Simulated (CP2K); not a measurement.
# ZrO2 (zirconia): HF/STO-3G

What is the energy change on altering one bond length of ZrO2 (zirconia) at HF/STO-3G? 

The results are computed with CP2K 2026.2.

7 further runs of the same task are left out: 2 that didn't finish, 5 set aside as unsound or not needed.

### Step 1. The system as given

ZrO2: 3 atoms, total charge 0, spin state singlet. As SMILES, `[O]=[Zr]=[O]`. The shape is that of a PBE0-D4/def2-TZVP optimisation.

Bond lengths: O1–Zr2 1.761 Å, Zr2–O3 1.761 Å. Angles: O1–Zr2–O3 107.9°.

### Step 2. The energy at HF/STO-3G

Input file run.inp:

```
&GLOBAL
 PROJECT run
 RUN_TYPE ENERGY
 PRINT_LEVEL MEDIUM
&END GLOBAL

&FORCE_EVAL
 METHOD QUICKSTEP
 &DFT
  BASIS_SET_FILE_NAME ./sto_3g.basis
  POTENTIAL_FILE_NAME POTENTIAL
  ! Quickstep
  &QS
   METHOD GAPW
   EPS_DEFAULT 1.0E-10
  &END QS
  &MGRID
   CUTOFF 280
   REL_CUTOFF 50
   NGRIDS 4
  &END MGRID
  &POISSON
   PERIODIC NONE
   POISSON_SOLVER MULTIPOLE
  &END POISSON
  ! self-consistent field
  &SCF
   SCF_GUESS ATOMIC
   EPS_SCF 1.0E-06
   MAX_SCF 50
   &OT
    MINIMIZER DIIS
    PRECONDITIONER FULL_ALL
   &END OT
   &OUTER_SCF
    EPS_SCF 1.0E-06
    MAX_SCF 10
   &END OUTER_SCF
  &END SCF
  ! exchange and correlation
  &XC
   &XC_FUNCTIONAL NONE
   &END XC_FUNCTIONAL
   ! exact exchange
   &HF
    FRACTION 1
    &SCREENING
     EPS_SCHWARZ 1.0E-10
    &END SCREENING
    &MEMORY
     MAX_MEMORY 1050
    &END MEMORY
   &END HF
  &END XC
  &PRINT
   &MOMENTS
    PERIODIC F
    REFERENCE COM
    MAX_MOMENT 1
   &END MOMENTS
   &MO_CUBES
    NLUMO 1
    NHOMO -1
    WRITE_CUBE F
   &END MO_CUBES
   &LOWDIN ON
   &END LOWDIN
   &HIRSHFELD OFF
   &END HIRSHFELD
   &MO_MOLDEN ON
    NDIGITS 8
    NLUMO 1
   &END MO_MOLDEN
  &END PRINT
 &END DFT
 &SUBSYS
  ! box in angstrom
  &CELL
   ABC 8.7 9 8.1
   PERIODIC NONE
  &END CELL
  &COORD
   O      0.654500     1.252500     0.388400
   Zr     0.348500    -0.481700     0.351800
   O     -1.003000    -0.770800    -0.740100
  &END COORD
  &TOPOLOGY
   &CENTER_COORDINATES
   &END CENTER_COORDINATES
  &END TOPOLOGY
  &KIND O
   BASIS_SET STO-3G
   POTENTIAL ALL
   LEBEDEV_GRID 194
   RADIAL_GRID 100
  &END KIND
  &KIND Zr
   BASIS_SET STO-3G
   POTENTIAL ALL
   LEBEDEV_GRID 194
   RADIAL_GRID 100
   &POTENTIAL
    10 18 12
    0.50000000 0
   &END POTENTIAL
  &END KIND
 &END SUBSYS
&END FORCE_EVAL
```

The run is started by

```sh
$ OMP_NUM_THREADS=1 cp2k.psmp run.inp > run.out
```

What it wrote:

```text
CP2K| version string:                                       CP2K version 2026.2
[...]
 GLOBAL| Method name                                                        CP2K
[...]
 GLOBAL| Run type                                                         ENERGY
[...]
 DFT| Spin restricted Kohn-Sham (RKS) calculation                            RKS
 DFT| Multiplicity                                                             1
[...]
 DFT| Charge                                                                   0
[...]
 QS| Method:                                                                GAPW
[...]
 QS| Density cutoff [a.u.]:                                                140.0
[...]
 QS| Relative density cutoff [a.u.]:                                        25.0
[...]
                             - Atoms:                                          3
[...]
                             - Spherical basis functions:                     37
[...]
 Number of electrons:                                                         56
[...]
     1 OT DIIS     0.15E+00    1.5     1.27827823     -3443.5802340572 -3.44E+03
[...]
    18 OT DIIS     0.15E+00    0.2     0.00000051     -3650.9160810176  1.92E-08
  *** SCF run converged in    18 steps ***
[...]
  Overlap energy of the core charge distribution:               0.00000046893423
  Self energy of the core charge distribution:              -1048.52357413214736
  Core Hamiltonian energy:                                  -2915.40256026378120
  Hartree energy:                                             119.34466568936011
  Exchange-correlation energy:                                  0.00000000000000
  Hartree-Fock Exchange energy:                              -127.83058414354305
[...]
                     Mulliken Population Analysis
 #  Atom  Element  Kind  Atomic population                           Net charge
       1     O        1          8.279262                             -0.279262
       2     Zr       2         39.441046                              0.558954
       3     O        1          8.279691                             -0.279691
 # Total charge                             56.000000                  0.000000
[...]
  Dipole moment [Debye]
    X=  0.3235099E+01 Y= -0.4484323E+01 Z=  0.3280545E+01  Total=      6.4293854
[...]
 HOMO - LUMO gap [eV] :   10.487856
 ENERGY| Total FORCE_EVAL ( QS ) energy [hartree]          -3650.916081017638135
[...]
```

It took 13 s on 1 thread of Arm Neoverse V2, shared host; peak memory 0.37 GiB.

### Step 3. The distorted shape

Input file qs.inp:

```
&GLOBAL
   PROJECT qs
   RUN_TYPE ENERGY
   PRINT_LEVEL MEDIUM
&END
&FORCE_EVAL
   METHOD QS
   &DFT
      BASIS_SET_FILE_NAME ./sto_3g.basis
      POTENTIAL_FILE_NAME POTENTIAL
      # Quickstep
      &QS
         METHOD GAPW
         EPS_DEFAULT 1.0E-10
      &END
      # real-space grids
      &MGRID
         CUTOFF 280
         REL_CUTOFF 50
         NGRIDS 4
      &END
      # no periodic images
      &POISSON
         PERIODIC NONE
         POISSON_SOLVER MULTIPOLE
      &END
      # SCF settings
      &SCF
         SCF_GUESS ATOMIC
         EPS_SCF 1.0E-06
         MAX_SCF 50
         &OT
            MINIMIZER DIIS
            PRECONDITIONER FULL_ALL
         &END
         &OUTER_SCF
            EPS_SCF 1.0E-06
            MAX_SCF 8
         &END
      &END
      # functional
      &XC
         &XC_FUNCTIONAL NONE
         &END
         &HF
            FRACTION 1
            &SCREENING
               EPS_SCHWARZ 1.0E-10
            &END
            &MEMORY
               MAX_MEMORY 1050
            &END
         &END
      &END
      &PRINT
         &MOMENTS
            PERIODIC F
            REFERENCE COM
            MAX_MOMENT 1
         &END
         &MO_CUBES
            NLUMO 3
            NHOMO -1
            WRITE_CUBE F
         &END
         &LOWDIN ON
         &END
         &HIRSHFELD OFF
         &END
      &END
   &END
   # atoms, cell and kinds
   &SUBSYS
      # box in angstrom
      &CELL
         ABC 8.7 9.3 8.1
         PERIODIC NONE
      &END
      &COORD
         SCALED T
         O    0.59789678   0.62276634   0.56999944
         Zr   0.55744805   0.40831968   0.56480302
         O    0.40210322   0.37723366   0.43000056
      &END
      &KIND O
         BASIS_SET STO-3G
         POTENTIAL ALL
         LEBEDEV_GRID 194
         RADIAL_GRID 100
      &END
      &KIND Zr
         BASIS_SET STO-3G
         POTENTIAL ALL
         LEBEDEV_GRID 194
         RADIAL_GRID 100
         &POTENTIAL
            10 18 12
            0.50000000 0
         &END
      &END
   &END
&END
```

The run is started by

```sh
$ OMP_NUM_THREADS=1 cp2k.psmp -i qs.inp > qs.out 2>&1
```

What it wrote:

```text
CP2K| version string:                                       CP2K version 2026.2
[...]
 GLOBAL| Method name                                                        CP2K
[...]
 GLOBAL| Run type                                                         ENERGY
[...]
 DFT| Spin restricted Kohn-Sham (RKS) calculation                            RKS
 DFT| Multiplicity                                                             1
[...]
 DFT| Charge                                                                   0
[...]
 QS| Method:                                                                GAPW
[...]
 QS| Density cutoff [a.u.]:                                                140.0
[...]
 QS| Relative density cutoff [a.u.]:                                        25.0
[...]
                             - Atoms:                                          3
[...]
                             - Spherical basis functions:                     37
[...]
 Number of electrons:                                                         56
[...]
     1 OT DIIS     0.15E+00    1.4     1.27222232     -3443.9826945094 -3.44E+03
[...]
    23 OT DIIS     0.15E+00    0.2     0.00000096     -3650.8612914809 -1.01E-09
  *** SCF run converged in    23 steps ***
[...]
  Overlap energy of the core charge distribution:               0.00000023507560
  Self energy of the core charge distribution:              -1048.52357413214736
  Core Hamiltonian energy:                                  -2915.65053946414400
  Hartree energy:                                             119.58359999194860
  Exchange-correlation energy:                                  0.00000000000000
  Hartree-Fock Exchange energy:                              -127.71853209995773
[...]
                     Mulliken Population Analysis
 #  Atom  Element  Kind  Atomic population                           Net charge
       1     O        1          8.270489                             -0.270489
       2     Zr       2         39.463583                              0.536417
       3     O        1          8.265928                             -0.265928
 # Total charge                             56.000000                  0.000000
[...]
  Dipole moment [Debye]
    X=  0.3020555E+01 Y= -0.5532711E+01 Z=  0.3236904E+01  Total=      7.0860563
[...]
 HOMO - LUMO gap [eV] :    8.979235
 ENERGY| Total FORCE_EVAL ( QS ) energy [hartree]          -3650.861291480913223
[...]
```

Run time: 14 s. Hardware: 1 thread of Arm Neoverse V2, shared host; peak memory 0.37 GiB.

### Step 4. Results

Level: HF/STO-3G.

```
                                                          quantity           value
                                         first shape: total energy  -3650.91608 Eh
                                        first shape: dipole moment          6.43 D
                                          first shape: HOMO energy        -6.36 eV
                                          first shape: LUMO energy         4.12 eV
                                        first shape: HOMO–LUMO gap        10.49 eV
                                     distorted shape: total energy  -3650.86129 Eh
                                    distorted shape: dipole moment          7.09 D
                                      distorted shape: HOMO energy        -5.10 eV
                                      distorted shape: LUMO energy         3.88 eV
                                    distorted shape: HOMO–LUMO gap         8.98 eV
energy change with the O1–Zr2 bond stretched from 1.761 to 2.026 Å        1.491 eV
```

In words: With the O1–Zr2 bond stretched from 1.761 to 2.026 Å the energy rises by 1.49 eV (34 kcal/mol). The first shape isn't relaxed at this level, so the change isn't measured from a minimum. The minimal basis adds a large error of its own. Relativity is left out (first shape) although the molecule holds a heavy atom. Relativity is left out (distorted shape) although the molecule holds a heavy atom.
